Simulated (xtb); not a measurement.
# GFN2-xTB run of C2H6AlN (SMILES N[CH]1[CH2][AlH]1)

We compute a geometry optimisation of C2H6AlN. 

The results are computed with xtb 6.7.1 later snapshot.

6 further runs of the same task are left out: 2 that didn't finish, 4 set aside as unsound or not needed.

### Step 1. Starting point

C2H6AlN: 10 atoms, total charge 0, spin state singlet. As SMILES, `N[CH]1[CH2][AlH]1`. The run starts from this shape.

Bond lengths: N1–C2 1.534 Å, C2–C3 1.496 Å, N1–Al4 1.982 Å, C2–Al4 1.956 Å, C3–Al4 1.664 Å, N1–H5 1.017 Å, N1–H6 1.023 Å, C2–H7 1.094 Å, C3–H9 1.245 Å, Al4–H10 1.538 Å. Some angles: N1–C2–C3 97.3°, N1–C2–Al4 68.0°, C3–C2–Al4 55.7°, C2–N1–Al4 66.2°, C2–C3–Al4 76.3°, N1–Al4–C2 45.8°, N1–Al4–C3 76.6°, C2–Al4–C3 48.0°, N1–C2–H7 109.7°, C3–C2–H7 125.4°. A long bond or contact: C3–H8 1.311 Å.

### Step 2. A structure relaxation at GFN2-xTB

Contents of xtb.inp:

```
$chrg 0
$spin 0
$end
```

Contents of struc.tmol:

```
$coord
     -1.646059168938      1.427765565926     -0.567467747690  n
      0.791997446914      1.017120520140      0.946533580207  c
      0.998695690425     -1.772593340517      0.544137188955  c
      0.931419550662     -0.603206248159     -2.373456328281  al
     -1.900412525861      3.306366872856     -0.881927623458  h
     -3.216487718917      0.796353265631      0.365452245515  h
      0.637865715011      1.952833528558      2.783247217859  h
     -0.411850691053     -2.942549240439      2.210760357582  h
      2.874545556118     -2.541500223914      1.738345833960  h
      1.085638209967     -0.530782494433     -5.274845443999  h
$end
```

On the command line:

```bash
$ xtb struc.tmol --cycles 500 -I xtb.inp -o > out.txt 2> xtb.err
```

The program printed:

```text
* xtb version 6.7.1
[...]
          :  # basis functions                  28          :
[...]
          :  # electrons                        22          :
[...]
          :  Hamiltonian                  GFN2-xTB          :
[...]
          :  net charge                          0          :
          :  unpaired electrons                  0          :
[...]
   *** convergence criteria satisfied after 13 iterations ***
[...]
   *** GEOMETRY OPTIMIZATION CONVERGED AFTER 10 ITERATIONS ***
[...]
   *** convergence criteria satisfied after 3 iterations ***
[...]
         ::                     SUMMARY                     ::
         :::::::::::::::::::::::::::::::::::::::::::::::::::::
         :: total energy             -11.227161395861 Eh    ::
         :: gradient norm              0.000461359446 Eh/a0 ::
         :: HOMO-LUMO gap              2.465964533802 eV    ::
         ::.................................................::
         :: SCC energy               -11.360774702441 Eh    ::
         :: -> isotropic ES            0.034461678226 Eh    ::
         :: -> anisotropic ES          0.007665248618 Eh    ::
         :: -> anisotropic XC          0.002889891823 Eh    ::
         :: -> dispersion             -0.004652176102 Eh    ::
         :: repulsion energy           0.133613306581 Eh    ::
         :: add. restraining           0.000000000000 Eh    ::
         :: total charge              -0.000000000000 e     ::
         :::::::::::::::::::::::::::::::::::::::::::::::::::::
[...]
        11        2.0000           -0.3187078              -8.6725 (HOMO)
        12                         -0.2280853              -6.2065 (LUMO)
[...]
     #   Z          covCN         q      C6AA      α(0)
     1   7          3.390    -0.258    26.673     7.671
     2   6          3.630    -0.121    23.262     6.945
     3   6          3.658    -0.169    24.122     7.049
     4  13          3.333     0.313    94.606    19.820
     5   1          0.860     0.158     1.350     1.820
     6   1          0.859     0.151     1.395     1.850
     7   1          0.924    -0.014     3.313     2.846
     8   1          0.924     0.013     2.848     2.639
     9   1          0.924     0.036     2.500     2.473
    10   1          0.883    -0.109     5.917     3.808
[...]
     #   Z sym  total        # sym  WBO       # sym  WBO       # sym  WBO
 ---------------------------------------------------------------------------
     1   7      3.419 --     5      0.949     6      0.945     2      0.899
                             4      0.568
     2   6      3.658 --     7      0.966     3      0.957     1      0.899
                             4      0.783
     3   6      3.937 --     4      1.005     2      0.957     8      0.943
                             9      0.932
     4  13      3.385 --     3      1.005    10      0.884     2      0.783
                             1      0.568
     5   1      0.975 --     1      0.949
     6   1      0.977 --     1      0.945
     7   1      1.000 --     2      0.966
     8   1      1.000 --     3      0.943
     9   1      0.999 --     3      0.932
[...]
molecular dipole:
                 x           y           z       tot (Debye)
 q only:       -0.367       0.201      -0.343
   full:       -0.778       0.343      -0.024       2.161
molecular quadrupole (traceless):
[...]
          | TOTAL ENERGY              -11.227161395861 Eh   |
          | GRADIENT NORM               0.000461359446 Eh/α |
          | HOMO-LUMO GAP               2.465964533802 eV   |
           -------------------------------------------------
[...]
```

Standard error:

```text
normal termination of xtb
```

It took 0.062 s on 1 thread of Arm Neoverse V1, shared host.

Step by step:

| step | energy from the first frame kept (eV) |
| --- | --- |
| 0 | 0.0000 |
| 1 | -1.6448 |
| 2 | -2.0103 |
| 3 | -2.0623 |
| 4 | -2.0802 |
| 5 | -2.0856 |
| 6 | -2.0873 |
| 7 | -2.0878 |
| 8 | -2.0880 |
| 9 | -2.0881 |

After the run. Bond lengths: N1–C2 1.533 Å, C2–C3 1.591 Å, N1–Al4 1.984 Å, C2–Al4 1.956 Å, C3–Al4 1.957 Å, N1–H5 1.017 Å, N1–H6 1.022 Å, C2–H7 1.094 Å, C3–H8 1.094 Å, C3–H9 1.091 Å, Al4–H10 1.539 Å. Some angles: N1–C2–C3 102.8°, N1–C2–Al4 68.1°, C3–C2–Al4 66.1°, C2–N1–Al4 66.1°, C2–C3–Al4 66.0°, N1–Al4–C2 45.8°, N1–Al4–C3 76.6°, C2–Al4–C3 48.0°, N1–C2–H7 109.8°, C3–C2–H7 115.0°.

### Step 3. Outcome

Level: GFN2-xTB.

```
                      quantity          value
       total energy at the end   -11.22716 Eh
                 dipole moment         2.16 D
                   HOMO energy       -8.67 eV
                   LUMO energy       -6.21 eV
                 HOMO–LUMO gap        2.47 eV
             dispersion energy  -12.21 kJ/mol
mean polarisability (D4 model)     56.9 bohr³
```

What this shows: At the final geometry: Bond lengths: N1–C2 1.533 Å, C2–C3 1.591 Å, N1–Al4 1.984 Å, C2–Al4 1.956 Å, C3–Al4 1.957 Å, N1–H5 1.017 Å, N1–H6 1.022 Å, C2–H7 1.094 Å, C3–H8 1.094 Å, C3–H9 1.091 Å, Al4–H10 1.539 Å. Some angles: N1–C2–C3 102.8°, N1–C2–Al4 68.1°, C3–C2–Al4 66.1°, C2–N1–Al4 66.1°, C2–C3–Al4 66.0°, N1–Al4–C2 45.8°, N1–Al4–C3 76.6°, C2–Al4–C3 48.0°, N1–C2–H7 109.8°, C3–C2–H7 115.0°. The optimisation took 10 steps and changed the energy by -2.088 eV. Mulliken charges run from -0.26 on N1 to +0.31 on Al4.
